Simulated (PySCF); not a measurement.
# VBr₂: ligand-field states

Aim: compute the ligand-field states of VBr₂.

Programs: PySCF 2.14.0, with routines of our own; each step states its level. All values are computed. Atoms count from 0.

### Step 1. The starting structure

3 atoms, charge 0, states of the metal's open shell are computed; geometry from: model geometry, bond lengths from ionic radii.

### Step 2. Ligand-field states: state-averaged CASSCF

The job: settings as JSON, then the geometry in Å.

```
{"job": {"kind": "lf", "basis": {"metal": "x2c-TZVPall", "ligand": "x2c-SVPall"}, "nevpt": true}, "charge": 0, "metal": "V", "open_shell": "d3"}
V      0.000000     0.000000     0.000000
Br     0.000000     0.000000     2.410000
Br     0.000000     0.000000    -2.410000
```

Level: state-averaged CASSCF of the metal d shell, SC-NEVPT2 on the averaged canonical orbitals, state-interaction spin-orbit coupling.

Launch:

```bash
> OMP_NUM_THREADS=1 python lf_run.py task.json out
```

The driver reads the jobs from task.json and runs them one after another.

Standard output:

```text
basis functions 112, electrons 93, active (3e, 5o)
stage 1: DIIS on the effective Fock matrix, level shift 0.30
cycle   1  E = -6156.0831737194  dE = -6.156e+03  max|g| = 2.387e-01
cycle   2  E = -6156.0440987921  dE =  3.907e-02  max|g| = 5.108e-01
cycle   3  E = -6156.1419881641  dE = -9.789e-02  max|g| = 3.017e-01
cycle   4  E = -6156.1855787542  dE = -4.359e-02  max|g| = 1.173e-01
cycle   5  E = -6156.2153323966  dE = -2.975e-02  max|g| = 5.228e-02
cycle   6  E = -6156.2198189978  dE = -4.487e-03  max|g| = 3.635e-02
cycle   7  E = -6156.2206795189  dE = -8.605e-04  max|g| = 4.556e-02
cycle   8  E = -6156.2228052783  dE = -2.126e-03  max|g| = 1.664e-02
cycle   9  E = -6156.2233481117  dE = -5.428e-04  max|g| = 4.877e-03
cycle  10  E = -6156.2233737189  dE = -2.561e-05  max|g| = 7.739e-03
cycle  11  E = -6156.2233932241  dE = -1.951e-05  max|g| = 7.643e-03
cycle  12  E = -6156.2233986715  dE = -5.447e-06  max|g| = 7.406e-03
cycle  13  E = -6156.2233726916  dE =  2.598e-05  max|g| = 9.414e-03
cycle  14  E = -6156.2233282276  dE =  4.446e-05  max|g| = 1.183e-02
cycle  15  E = -6156.2232658971  dE =  6.233e-05  max|g| = 1.178e-02
cycle  16  E = -6156.2231715270  dE =  9.437e-05  max|g| = 1.694e-02
cycle  17  E = -6156.2230507515  dE =  1.208e-04  max|g| = 2.167e-02
cycle  18  E = -6156.2228855258  dE =  1.652e-04  max|g| = 2.560e-02
cycle  19  E = -6156.2226555774  dE =  2.299e-04  max|g| = 3.116e-02
cycle  20  E = -6156.2223625105  dE =  2.931e-04  max|g| = 3.632e-02
stage 2: quasi-Newton rotations from the point of smallest gradient
cycle  22  E = -6156.2234307456  dE = -8.263e-05  max|g| = 2.589e-03
cycle  23  E = -6156.2234464625  dE = -1.572e-05  max|g| = 1.089e-03
cycle  24  E = -6156.2234482343  dE = -1.772e-06  max|g| = 5.761e-04
cycle  25  E = -6156.2234484008  dE = -1.665e-07  max|g| = 7.293e-05
cycle  26  E = -6156.2234484071  dE = -6.375e-09  max|g| = 2.121e-05
cycle  27  E = -6156.2234484079  dE = -7.740e-10  max|g| = 9.118e-06
converged average energy = -6156.2234484079

 mult deg   label        CASSCF/cm-1   NEVPT2/cm-1
   4   1   4Sigmag-            0.0           0.0
   4   2   4Pig              558.0        1862.6
   4   2   4Phig            2789.7        3458.6
   4   2   4Deltag          2399.4        4883.2
   4   2   4Pig            13145.4       11916.6
   2   2   2Gammag         14354.2       13165.2
   2   2   2Phig           14063.3       13667.9
   2   2   2Deltag         14686.6       13825.3
   2   1   2Sigmag+        15452.9       14613.5
   2   2   2Pig            15395.5       15047.0
   2   2   2Pig            16949.1       15756.4
   2   2   2Hg             15553.7       16040.6
   2   1   2Sigmag-        18786.1       16531.3
   4   1   4Sigmag-        19275.1       17888.3
   2   2   2Phig           19573.6       18926.3
   2   1   2Sigmag+        20994.9       19037.0
   2   2   2Gammag         18618.3       19089.6
   2   2   2Deltag         20811.2       19568.4
   2   2   2Deltag         21266.5       19654.5
   2   2   2Pig            21055.9       20127.9
   2   2   2Pig            22792.7       20964.3
   2   1   2Sigmag-        21908.6       22025.8
   2   2   2Phig           31567.7       28113.8
   2   2   2Deltag         33135.9       29873.3
   2   1   2Sigmag-        33464.3       30264.6
   2   2   2Pig            34296.8       31174.7
   2   2   2Deltag         48125.8       41502.8
   2   2   2Pig            51254.0       44117.6
   2   1   2Sigmag+        53953.4       47100.5

spin-orbit levels / cm-1
      0.00  x2  4Sigmag- 0.99
     19.04  x2  4Sigmag- 0.99
   1808.88  x2  4Pig 1.00
   1869.52  x2  4Pig 0.99
   1922.76  x2  4Pig 0.99
   1978.52  x2  4Pig 1.00
   3185.99  x2  4Phig 1.00
   3382.15  x2  4Phig 1.00
   3580.40  x2  4Phig 1.00
   3780.93  x2  4Phig 1.00
   4754.02  x2  4Deltag 1.00
   4868.34  x2  4Deltag 0.99
   4977.02  x2  4Deltag 0.99
   5080.09  x2  4Deltag 1.00
  11866.56  x2  4Pig 1.00
  11906.93  x2  4Pig 1.00
  11957.32  x2  4Pig 1.00
  12017.55  x2  4Pig 1.00
  13124.32  x2  2Gammag 0.94 2Phig 0.06
  13218.67  x2  2Gammag 0.99
  13610.81  x2  2Phig 0.82 2Deltag 0.18
  13769.42  x2  2Phig 0.94 2Gammag 0.06
  13842.85  x2  2Deltag 0.99
  13910.74  x2  2Deltag 0.81 2Phig 0.18
  14618.00  x2  2Sigmag+ 0.95 2Pig 0.04
  15061.11  x2  2Pig 0.95 2Sigmag+ 0.04
  15106.58  x2  2Pig 0.99
  15577.81  x2  2Pig 0.98
  15957.58  x2  2Hg 0.99
  16013.38  x2  2Pig 0.99
```

Run time: 13 s. Hardware: 1 thread of Intel Xeon 6975P-C, shared host; peak memory 0.28 GiB.

In short:

```
             quantity     value
spin-orbit constant ζ  159 cm⁻¹
```

Powder susceptibility:

```
T (K)  χT (cm³ K/mol)  μ(eff)
    2           0.948    2.75
    5           1.071    2.93
   10           1.245    3.15
   20           1.416    3.37
   30           1.484    3.44
   50           1.544    3.51
   75           1.584    3.56
  100           1.614    3.59
  150           1.665    3.65
  200           1.712    3.70
  250           1.757    3.75
  300           1.802    3.80
```

### Step 3. Ligand-field states: state-averaged CASSCF (bond angle at 170°)

The job: settings as JSON, then the geometry in Å.

```
{"job": {"kind": "lf", "basis": {"metal": "x2c-TZVPall", "ligand": "x2c-SVPall"}, "nevpt": true, "reuse": true}, "charge": 0, "metal": "V", "open_shell": "d3"}
V      0.000000     0.000000     0.000000
Br     0.210045     0.000000     2.400829
Br     0.210045     0.000000    -2.400829
```

Level: state-averaged CASSCF of the metal d shell, SC-NEVPT2 on the averaged canonical orbitals, state-interaction spin-orbit coupling.

Standard output:

```text
basis functions 112, electrons 93, active (3e, 5o)
start from the orbitals of the previous structure
stage 1: DIIS on the effective Fock matrix, level shift 0.30
cycle   1  E = -6155.6576794790  dE = -6.156e+03  max|g| = 1.576e+00
cycle   2  E = -6156.1696393158  dE = -5.120e-01  max|g| = 3.779e-01
cycle   3  E = -6156.2131735677  dE = -4.353e-02  max|g| = 1.281e-01
cycle   4  E = -6156.2190524632  dE = -5.879e-03  max|g| = 5.889e-02
cycle   5  E = -6156.2219189809  dE = -2.867e-03  max|g| = 3.460e-02
cycle   6  E = -6156.2226387986  dE = -7.198e-04  max|g| = 1.875e-02
cycle   7  E = -6156.2227462506  dE = -1.075e-04  max|g| = 1.329e-02
cycle   8  E = -6156.2228445494  dE = -9.830e-05  max|g| = 9.485e-03
cycle   9  E = -6156.2229128284  dE = -6.828e-05  max|g| = 1.114e-02
cycle  10  E = -6156.2229292330  dE = -1.640e-05  max|g| = 1.049e-02
cycle  11  E = -6156.2229321418  dE = -2.909e-06  max|g| = 9.769e-03
cycle  12  E = -6156.2229232656  dE =  8.876e-06  max|g| = 1.007e-02
cycle  13  E = -6156.2229283006  dE = -5.035e-06  max|g| = 9.129e-03
cycle  14  E = -6156.2229312093  dE = -2.909e-06  max|g| = 8.919e-03
cycle  15  E = -6156.2229459534  dE = -1.474e-05  max|g| = 8.904e-03
cycle  16  E = -6156.2229535958  dE = -7.642e-06  max|g| = 9.966e-03
cycle  17  E = -6156.2230058750  dE = -5.228e-05  max|g| = 7.679e-03
cycle  18  E = -6156.2230120916  dE = -6.217e-06  max|g| = 6.822e-03
cycle  19  E = -6156.2230092407  dE =  2.851e-06  max|g| = 7.197e-03
cycle  20  E = -6156.2229997729  dE =  9.468e-06  max|g| = 7.944e-03
cycle  21  E = -6156.2229881626  dE =  1.161e-05  max|g| = 8.851e-03
cycle  22  E = -6156.2229720629  dE =  1.610e-05  max|g| = 1.001e-02
cycle  23  E = -6156.2229465428  dE =  2.552e-05  max|g| = 1.133e-02
cycle  24  E = -6156.2229033638  dE =  4.318e-05  max|g| = 1.324e-02
cycle  25  E = -6156.2228372133  dE =  6.615e-05  max|g| = 1.598e-02
cycle  26  E = -6156.2227282093  dE =  1.090e-04  max|g| = 1.912e-02
stage 2: quasi-Newton rotations from the point of smallest gradient
cycle  28  E = -6156.2230457229  dE = -3.363e-05  max|g| = 1.575e-03
cycle  29  E = -6156.2230490755  dE = -3.353e-06  max|g| = 9.554e-04
cycle  30  E = -6156.2230497561  dE = -6.806e-07  max|g| = 2.213e-04
cycle  31  E = -6156.2230498188  dE = -6.275e-08  max|g| = 6.362e-05
cycle  32  E = -6156.2230498262  dE = -7.425e-09  max|g| = 1.440e-05
cycle  33  E = -6156.2230498266  dE = -3.893e-10  max|g| = 3.875e-06
converged average energy = -6156.2230498266

 mult deg   label        CASSCF/cm-1   NEVPT2/cm-1
   4   1   4B2                 0.0           0.0
   4   1   4B1               565.5        1858.5
   4   1   4A2               608.3        1892.2
   4   1   4B1              2802.4        3465.7
   4   1   4A2              2802.4        3465.7
   4   1   4A1              2446.0        4904.3
   4   1   4B2              2446.0        4904.5
   4   1   4B1             13139.9       11888.9
   4   1   4A2             13203.6       11966.2
   2   1   2B2             14357.6       13158.8
   2   1   2A1             14357.6       13158.8
   2   1   2B1             14092.7       13683.3
   2   1   2A2             14092.7       13683.3
   2   1   2A1             14699.4       13817.3
   2   1   2B2             14699.4       13817.6
   2   1   2A1             15464.6       14611.2
   2   1   2A2             15400.0       15029.7
   2   1   2B1             15428.8       15072.4
   2   1   2A2             16967.2       15755.4
   2   1   2B1             16994.9       15784.3
   2   1   2B1             15595.5       16059.5
   2   1   2A2             15595.5       16059.5
   2   1   2B2             18803.0       16540.4
   4   1   4B2             19294.4       17897.1
   2   1   2B1             19588.0       18932.5
   2   1   2A2             19588.1       18932.6
   2   1   2A1             21006.4       19036.1
   2   1   2B2             18644.7       19102.2
   2   1   2A1             18644.7       19102.2
   2   1   2A1             20809.1       19549.2
   2   1   2B2             20809.6       19551.4
   2   1   2B2             21290.4       19698.9
   2   1   2A1             21297.2       19709.8
   2   1   2B1             21061.0       20125.6
   2   1   2A2             21092.3       20148.6
   2   1   2B1             22788.8       20937.1
   2   1   2A2             22834.2       21014.9
   2   1   2B2             21939.7       22036.6
   2   1   2B1             31589.9       28121.8
   2   1   2A2             31589.9       28121.8
   2   1   2A1             33157.7       29878.9
   2   1   2B2             33157.6       29879.3
   2   1   2B2             33493.0       30282.9
   2   1   2B1             34302.2       31168.8
   2   1   2A2             34308.6       31176.0
   2   1   2A1             48145.3       41503.9
   2   1   2B2             48145.8       41505.3
   2   1   2A2             51228.9       44069.2
   2   1   2B1             51319.6       44162.3
   2   1   2A1             53957.1       47091.8

spin-orbit levels / cm-1
      0.00  x2  4B2 0.99
     18.90  x2  4B2 0.99
   1819.96  x2  4B1 0.60 4A2 0.40
   1877.28  x2  4B1 0.75 4A2 0.23
   1939.81  x2  4A2 0.75 4B1 0.24
   1992.37  x2  4A2 0.60 4B1 0.40
   3194.20  x2  4B1 0.50 4A2 0.50
   3389.49  x2  4B1 0.50 4A2 0.50
   3586.86  x2  4A2 0.50 4B1 0.50
   3786.48  x2  4A2 0.50 4B1 0.50
   4774.68  x2  4A1 0.50 4B2 0.50
   4889.20  x2  4A1 0.50 4B2 0.50
   4998.05  x2  4B2 0.50 4A1 0.50
   5101.30  x2  4B2 0.50 4A1 0.50
  11867.36  x2  4B1 0.73 4A2 0.27
  11896.89  x2  4B1 0.91 4A2 0.08
  11989.09  x2  4A2 0.91 4B1 0.08
  12038.20  x2  4A2 0.73 4B1 0.27
  13119.18  x2  2B2 0.47 2A1 0.47
  13211.84  x2  2A1 0.50 2B2 0.50
  13621.69  x2  2A2 0.40 2B1 0.40 2A1 0.10
  13783.51  x2  2B1 0.47 2A2 0.47
  13833.83  x2  2A1 0.50 2B2 0.49
  13907.99  x2  2B2 0.40 2A1 0.39 2B1 0.10
  14615.74  x2  2A1 0.95
  15056.87  x2  2A2 0.81 2B1 0.14 2A1 0.04
  15118.49  x2  2B1 0.83 2A2 0.16
  15590.38  x2  2A2 0.52 2B1 0.46
  15977.64  x2  2B1 0.50 2A2 0.50
  16026.82  x2  2B1 0.53 2A2 0.46
```

It took 12 s on 1 thread of Intel Xeon 6975P-C, shared host; peak memory 0.28 GiB.

From this job:

```
             quantity     value
spin-orbit constant ζ  159 cm⁻¹
```

Powder susceptibility:

```
T (K)  χT (cm³ K/mol)  μ(eff)
    2           0.951    2.76
   20           1.420    3.37
  100           1.616    3.60
  300           1.803    3.80
```

### Step 4. Ligand-field states: state-averaged CASSCF (bond angle at 160°)

The job: settings as JSON, then the geometry in Å.

```
{"job": {"kind": "lf", "basis": {"metal": "x2c-TZVPall", "ligand": "x2c-SVPall"}, "nevpt": true, "reuse": true}, "charge": 0, "metal": "V", "open_shell": "d3"}
V      0.000000     0.000000     0.000000
Br     0.418492     0.000000     2.373387
Br     0.418492     0.000000    -2.373387
```

Level: state-averaged CASSCF of the metal d shell, SC-NEVPT2 on the averaged canonical orbitals, state-interaction spin-orbit coupling.

Standard output:

```text
basis functions 112, electrons 93, active (3e, 5o)
start from the orbitals of the previous structure
stage 1: DIIS on the effective Fock matrix, level shift 0.30
cycle   1  E = -6155.7097577636  dE = -6.156e+03  max|g| = 1.540e+00
cycle   2  E = -6156.1713674295  dE = -4.616e-01  max|g| = 3.630e-01
cycle   3  E = -6156.2122698619  dE = -4.090e-02  max|g| = 1.266e-01
cycle   4  E = -6156.2178734679  dE = -5.604e-03  max|g| = 5.830e-02
cycle   5  E = -6156.2207135723  dE = -2.840e-03  max|g| = 3.394e-02
cycle   6  E = -6156.2214046785  dE = -6.911e-04  max|g| = 1.862e-02
cycle   7  E = -6156.2215337816  dE = -1.291e-04  max|g| = 1.093e-02
cycle   8  E = -6156.2216466763  dE = -1.129e-04  max|g| = 9.848e-03
cycle   9  E = -6156.2217105369  dE = -6.386e-05  max|g| = 7.818e-03
cycle  10  E = -6156.2217241876  dE = -1.365e-05  max|g| = 7.463e-03
cycle  11  E = -6156.2217292505  dE = -5.063e-06  max|g| = 7.927e-03
cycle  12  E = -6156.2217258173  dE =  3.433e-06  max|g| = 8.090e-03
cycle  13  E = -6156.2217297390  dE = -3.922e-06  max|g| = 8.058e-03
cycle  14  E = -6156.2217331315  dE = -3.393e-06  max|g| = 7.818e-03
cycle  15  E = -6156.2217457241  dE = -1.259e-05  max|g| = 7.188e-03
cycle  16  E = -6156.2217603317  dE = -1.461e-05  max|g| = 6.032e-03
cycle  17  E = -6156.2217707049  dE = -1.037e-05  max|g| = 5.025e-03
cycle  18  E = -6156.2217712962  dE = -5.913e-07  max|g| = 5.010e-03
cycle  19  E = -6156.2217712084  dE =  8.781e-08  max|g| = 4.984e-03
cycle  20  E = -6156.2217686375  dE =  2.571e-06  max|g| = 4.864e-03
cycle  21  E = -6156.2217624405  dE =  6.197e-06  max|g| = 4.499e-03
cycle  22  E = -6156.2217506151  dE =  1.183e-05  max|g| = 5.885e-03
cycle  23  E = -6156.2217345773  dE =  1.604e-05  max|g| = 7.285e-03
cycle  24  E = -6156.2217059843  dE =  2.859e-05  max|g| = 1.058e-02
cycle  25  E = -6156.2216529337  dE =  5.305e-05  max|g| = 1.382e-02
cycle  26  E = -6156.2215560490  dE =  9.688e-05  max|g| = 1.817e-02
stage 2: quasi-Newton rotations from the point of smallest gradient
cycle  28  E = -6156.2217970945  dE = -3.465e-05  max|g| = 1.041e-03
cycle  29  E = -6156.2218004565  dE = -3.362e-06  max|g| = 4.270e-04
cycle  30  E = -6156.2218007510  dE = -2.945e-07  max|g| = 1.202e-04
cycle  31  E = -6156.2218007771  dE = -2.612e-08  max|g| = 5.965e-05
cycle  32  E = -6156.2218007812  dE = -4.116e-09  max|g| = 2.180e-05
cycle  33  E = -6156.2218007817  dE = -5.157e-10  max|g| = 3.474e-06
converged average energy = -6156.2218007817

 mult deg   label        CASSCF/cm-1   NEVPT2/cm-1
   4   1   4B2                 0.0           0.0
   4   1   4B1               584.5        1844.0
   4   1   4A2               749.5        1973.9
   4   1   4B1              2838.8        3485.3
   4   1   4A2              2839.8        3486.6
   4   1   4B2              2582.2        4966.5
   4   1   4A1              2582.4        4967.1
   4   1   4B1             13127.8       11819.6
   4   1   4A2             13378.2       12123.3
   2   1   2B2             14366.4       13139.6
   2   1   2A1             14366.4       13139.6
   2   1   2A2             14174.3       13726.2
   2   1   2B1             14174.3       13726.3
   2   1   2A1             14734.9       13794.4
   2   1   2B2             14735.5       13797.3
   2   1   2A1             15495.8       14604.2
   2   1   2A2             15408.6       14976.1
   2   1   2B1             15519.0       15138.9
   2   1   2A2             17021.4       15755.1
   2   1   2B1             17132.4       15871.9
   2   1   2B1             15719.4       16111.2
   2   1   2A2             15719.4       16111.2
   2   1   2B2             18848.5       16562.1
   4   1   4B2             19347.0       17920.9
   2   1   2B1             19622.8       18943.4
   2   1   2A2             19624.7       18945.8
   2   1   2A1             21009.5       18985.9
   2   1   2B2             18712.6       19120.2
   2   1   2A1             18712.7       19120.3
   2   1   2A1             20798.6       19521.2
   2   1   2B2             20801.6       19552.7
   2   1   2B2             21346.7       19802.5
   2   1   2A1             21436.5       19911.8
   2   1   2B1             21084.7       20127.6
   2   1   2A2             21203.6       20212.9
   2   1   2B1             22775.9       20862.5
   2   1   2A2             22956.6       21169.5
   2   1   2B2             22060.2       22066.7
   2   1   2A2             31656.8       28149.2
   2   1   2B1             31656.8       28149.3
   2   1   2A1             33218.4       29895.4
   2   1   2B2             33217.4       29897.6
   2   1   2B2             33577.6       30337.5
   2   1   2B1             34316.3       31157.4
   2   1   2A2             34343.7       31187.1
   2   1   2A1             48197.5       41503.2
   2   1   2B2             48206.0       41517.8
   2   1   2A2             51158.4       43958.7
   2   1   2B1             51509.9       44321.9
   2   1   2A1             53974.9       47079.2

spin-orbit levels / cm-1
      0.00  x2  4B2 0.99
     18.54  x2  4B2 0.99
   1832.70  x2  4B1 0.81 4A2 0.19
   1872.46  x2  4B1 0.95 4A2 0.04
   2010.43  x2  4A2 0.95 4B1 0.04
   2045.46  x2  4A2 0.81 4B1 0.19
   3218.08  x2  4B1 0.50 4A2 0.50
   3410.59  x2  4B1 0.50 4A2 0.49
   3605.20  x2  4A2 0.50 4B1 0.49
   3802.03  x2  4A2 0.50 4B1 0.50
   4835.65  x2  4B2 0.50 4A1 0.50
   4950.71  x2  4B2 0.50 4A1 0.49
   5060.06  x2  4A1 0.50 4B2 0.49
   5163.76  x2  4A1 0.50 4B2 0.50
  11824.80  x2  4B1 0.95 4A2 0.05
  11833.47  x2  4B1 0.99
  12139.91  x2  4A2 0.99
  12166.78  x2  4A2 0.94 4B1 0.05
  13103.36  x2  2B2 0.48 2A1 0.48
  13191.38  x2  2A1 0.50 2B2 0.50
  13649.27  x2  2A2 0.36 2B1 0.36 2A1 0.15
  13807.33  x2  2A1 0.46 2B2 0.45 2B1 0.04
  13824.72  x2  2A2 0.44 2B1 0.43 2A1 0.04
  13904.11  x2  2B2 0.36 2A1 0.35 2B1 0.14
  14608.58  x2  2A1 0.96
  15010.19  x2  2A2 0.95
  15177.21  x2  2B1 0.96
  15625.84  x2  2A2 0.62 2B1 0.36
  16032.48  x2  2B1 0.50 2A2 0.50
  16075.97  x2  2B1 0.63 2A2 0.36
```

It took 11 s on 1 thread of Intel Xeon 6975P-C, shared host; peak memory 0.28 GiB.

Key values:

```
             quantity     value
spin-orbit constant ζ  158 cm⁻¹
```

Powder susceptibility:

```
T (K)  χT (cm³ K/mol)  μ(eff)
    2           0.957    2.77
   20           1.430    3.38
  100           1.621    3.60
  300           1.805    3.80
```

(Part 1 of 2 ends here.)
